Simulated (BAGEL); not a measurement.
# HF/cc-pVDZ (density fitting with qzvpp-jkfit) run of C4H4Si (SMILES C#C[SiH2]C#C)

What is the vertical ionisation energy of C4H4Si at HF/cc-pVDZ (density fitting with qzvpp-jkfit)? 

The calculation is run with BAGEL 1.2.2.

10 further runs of the same task are left out: 10 that didn't finish.

## (1) The molecule

C4H4Si has 9 atoms, charge 0, and is taken as a singlet. SMILES: `C#C[SiH2]C#C`. Geometry: relaxed at PBE0-D4/def2-TZVP.

Bond lengths: C1–C2 1.205 Å, C2–Si3 1.821 Å, Si3–C4 1.821 Å, C4–C5 1.206 Å, C1–H6 1.066 Å, Si3–H7 1.481 Å, Si3–H8 1.481 Å, C5–H9 1.066 Å. Angles: C1–C2–Si3 179.3°, C2–Si3–C4 109.7°, Si3–C4–C5 179.3°, C2–C1–H6 179.8°, C2–Si3–H7 109.3°, C2–Si3–H8 109.3°, C4–Si3–H7 109.3°, C4–Si3–H8 109.3°, C4–C5–H9 179.8°, H7–Si3–H8 109.9°.

## (2) The energy at HF/cc-pVDZ (density fitting with qzvpp-jkfit)

Input file input.json:

```json
{ "bagel": [

{
  "title": "molecule",
  "basis": "cc-pvdz.json",
  "df_basis": "qzvpp-jkfit",
  "angstrom": "true",
  "geometry": [
    { "atom": "C", "xyz": [       1.986100,      -0.068000,       1.693000 ] },
    { "atom": "C", "xyz": [       1.245000,      -0.318200,       0.775800 ] },
    { "atom": "Si", "xyz": [       0.139500,      -0.713800,      -0.616400 ] },
    { "atom": "C", "xyz": [      -1.252900,       0.459600,      -0.648400 ] },
    { "atom": "C", "xyz": [      -2.180600,       1.228700,      -0.681700 ] },
    { "atom": "H", "xyz": [       2.639600,       0.155600,       2.505100 ] },
    { "atom": "H", "xyz": [       0.896100,      -0.611400,      -1.885800 ] },
    { "atom": "H", "xyz": [      -0.384600,      -2.089300,      -0.450100 ] },
    { "atom": "H", "xyz": [      -2.999800,       1.910300,      -0.708600 ] }
  ]
},

{
  "title": "hf"
},

{
  "title": "print",
  "file": "orbitals.molden",
  "orbitals": "true"
}

]}
```

The basis set cc-pVDZ is read from a file made from the Basis Set Exchange's data (not shown).

On the command line:

```
$ BAGEL_NUM_THREADS=1 BAGEL input.json > input.out
```

The program printed:

```text
* using 1 threads per process

  ===============================================================
  ===============================================================

  *** Geometry ***

  { "atom" : "C", "xyz" : [      3.753185,     -0.128501,      3.199306 ] },
  { "atom" : "C", "xyz" : [      2.352709,     -0.601311,      1.466050 ] },
  { "atom" : "Si", "xyz" : [      0.263617,     -1.348887,     -1.164827 ] },
  { "atom" : "C", "xyz" : [     -2.367638,      0.868518,     -1.225298 ] },
  { "atom" : "C", "xyz" : [     -4.120737,      2.321906,     -1.288226 ] },
  { "atom" : "H", "xyz" : [      4.988121,      0.294041,      4.733953 ] },
  { "atom" : "H", "xyz" : [      1.693384,     -1.155379,     -3.563646 ] },
  { "atom" : "H", "xyz" : [     -0.726789,     -3.948205,     -0.850566 ] },
  { "atom" : "H", "xyz" : [     -5.668800,      3.609944,     -1.339060 ] },

  Number of auxiliary basis functions:      500

  Since a DF basis is specified, we compute 2- and 3-index integrals:
    o Being stored without compression. Storage requirement is 0.035 GB

  Number of basis functions:       94
  Number of electrons      :       42

    * METHOD: MOLECULE                             0.39

  *** RHF ***

  === Nuclear Repulsion ===
   162.9975686962

      * DIIS with orbital gradients will be used.

  === RHF iteration (cc-pvdz.json) ===
      0       -442.49612268          0.01218332           0.11
      1       -442.60961728          0.00539299           0.10
      2       -442.62507265          0.00216908           0.10
      3       -442.62778935          0.00087131           0.10
      4       -442.62823689          0.00004644           0.09
      5       -442.62823982          0.00001518           0.07
      6       -442.62824017          0.00000642           0.07
      7       -442.62824027          0.00000346           0.07
      8       -442.62824031          0.00000102           0.09
      9       -442.62824031          0.00000023           0.08
     10       -442.62824031          0.00000009           0.09
     11       -442.62824031          0.00000003           0.09
     12       -442.62824031          0.00000001           0.08
    * SCF iteration converged.

    * Permanent dipole moment:
           (    0.036486,    -0.199636,    -0.172971) a.u.

    * METHOD: HF                                   1.38

    * METHOD: PRINT                                0.01

  ===============================================================
```

Run time: 2 s. Hardware: 1 thread of Intel Xeon 6975P-C (Granite Rapids), shared host; peak memory 0.14 GiB.

## (3) The doublet cation

Input file calc.json:

```json
{ "bagel": [

{
  "title": "molecule",
  "basis": "cc-pvdz.json",
  "df_basis": "qzvpp-jkfit",
  "angstrom": true,
  "geometry": [
    { "atom": "C", "xyz": [       1.986100,      -0.068000,       1.693000 ] },
    { "atom": "C", "xyz": [       1.245000,      -0.318200,       0.775800 ] },
    { "atom": "Si", "xyz": [       0.139500,      -0.713800,      -0.616400 ] },
    { "atom": "C", "xyz": [      -1.252900,       0.459600,      -0.648400 ] },
    { "atom": "C", "xyz": [      -2.180600,       1.228700,      -0.681700 ] },
    { "atom": "H", "xyz": [       2.639600,       0.155600,       2.505100 ] },
    { "atom": "H", "xyz": [       0.896100,      -0.611400,      -1.885800 ] },
    { "atom": "H", "xyz": [      -0.384600,      -2.089300,      -0.450100 ] },
    { "atom": "H", "xyz": [      -2.999800,       1.910300,      -0.708600 ] }
  ]
},

{
  "title": "rohf",
  "charge": 1,
  "nopen": 1
},

{
  "title": "print",
  "file": "orbitals.molden",
  "orbitals": true
}

]}
```

The basis set cc-pVDZ is read from a file made from the Basis Set Exchange's data (not shown).

On the command line:

```
$ BAGEL_NUM_THREADS=1 BAGEL calc.json > calc.out
```

The program printed:

```text
* using 1 threads per process

  ===============================================================
  ===============================================================

  *** Geometry ***

  { "atom" : "C", "xyz" : [      3.753185,     -0.128501,      3.199306 ] },
  { "atom" : "C", "xyz" : [      2.352709,     -0.601311,      1.466050 ] },
  { "atom" : "Si", "xyz" : [      0.263617,     -1.348887,     -1.164827 ] },
  { "atom" : "C", "xyz" : [     -2.367638,      0.868518,     -1.225298 ] },
  { "atom" : "C", "xyz" : [     -4.120737,      2.321906,     -1.288226 ] },
  { "atom" : "H", "xyz" : [      4.988121,      0.294041,      4.733953 ] },
  { "atom" : "H", "xyz" : [      1.693384,     -1.155379,     -3.563646 ] },
  { "atom" : "H", "xyz" : [     -0.726789,     -3.948205,     -0.850566 ] },
  { "atom" : "H", "xyz" : [     -5.668800,      3.609944,     -1.339060 ] },

  Number of auxiliary basis functions:      500

  Since a DF basis is specified, we compute 2- and 3-index integrals:
    o Being stored without compression. Storage requirement is 0.035 GB

  Number of basis functions:       94
  Number of electrons      :       42

    * METHOD: MOLECULE                             0.24

  *** Open-shell HF ***

  === Nuclear Repulsion ===
   162.9975686962

      * DIIS with orbital gradients will be used.

  === ROHF iteration (cc-pvdz.json) ===
      0       -442.13871072          0.02054887           0.21
      1       -442.23620262          0.00793025           0.21
      2       -442.24713707          0.00352617           0.21
      3       -442.24980406          0.00164026           0.21
      4       -442.25079734          0.00076701           0.22
      5       -442.25110562          0.00038977           0.21
      6       -442.25129547          0.00007321           0.21
      7       -442.25133654          0.00007407           0.22
      8       -442.25133968          0.00008012           0.22
      9       -442.25133318          0.00003125           0.22
     10       -442.25133294          0.00003216           0.22
     11       -442.25133304          0.00000713           0.21
     12       -442.25133389          0.00000465           0.22
     13       -442.25133400          0.00000266           0.22
     14       -442.25133407          0.00000120           0.22
     15       -442.25133405          0.00000080           0.22
     16       -442.25133407          0.00000063           0.22
     17       -442.25133406          0.00000067           0.22
     18       -442.25133407          0.00000060           0.21
     19       -442.25133407          0.00000061           0.19
     20       -442.25133407          0.00000059           0.21
     21       -442.25133407          0.00000053           0.17
     22       -442.25133406          0.00000046           0.12
     23       -442.25133406          0.00000042           0.12
     24       -442.25133406          0.00000034           0.13
     25       -442.25133406          0.00000021           0.16
     26       -442.25133406          0.00000016           0.17
     27       -442.25133406          0.00000015           0.17
     28       -442.25133406          0.00000012           0.22
     29       -442.25133406          0.00000011           0.21
     30       -442.25133406          0.00000012           0.21
     31       -442.25133406          0.00000011           0.21
     32       -442.25133406          0.00000010           0.21
     33       -442.25133406          0.00000007           0.21
     34       -442.25133406          0.00000006           0.16
     35       -442.25133406          0.00000006           0.19
     36       -442.25133406          0.00000004           0.19
     37       -442.25133406          0.00000003           0.16
     38       -442.25133406          0.00000002           0.17
     39       -442.25133406          0.00000002           0.20
     40       -442.25133406          0.00000002           0.15
     41       -442.25133406          0.00000002           0.13
     42       -442.25133406          0.00000001           0.12
     43       -442.25133406          0.00000001           0.18
    * SCF iteration converged.

    * S^2 (ROHF) is 0.7500

    * Permanent dipole moment:
           (    0.098603,    -0.539455,    -0.467912) a.u.

    * METHOD: ROHF                                 8.65

    * METHOD: PRINT                                0.01

  ===============================================================
```

Wall time 9.3 s (1 thread of Intel Xeon 6975P-C (Granite Rapids), shared host); peak memory 0.14 GiB.

## (4) Outcome

At HF/cc-pVDZ (density fitting with qzvpp-jkfit):

| quantity | value |
| --- | --- |
| singlet C4H4Si: total energy | -442.62824 Eh |
| singlet C4H4Si: dipole moment | 0.68 D |
| singlet C4H4Si: HOMO energy | -10.83 eV |
| singlet C4H4Si: LUMO energy | 3.50 eV |
| singlet C4H4Si: HOMO–LUMO gap | 14.33 eV |
| doublet cation: total energy | -442.25133 Eh |
| doublet cation: ⟨S²⟩ | 0.750 |
| vertical ionisation energy (to the doublet cation) | 10.256 eV |

In words: Removing an electron at fixed nuclei costs 10.26 eV (237 kcal/mol). −ε(HOMO) before ionisation, 10.83 eV, is 0.57 eV above this ionisation energy.
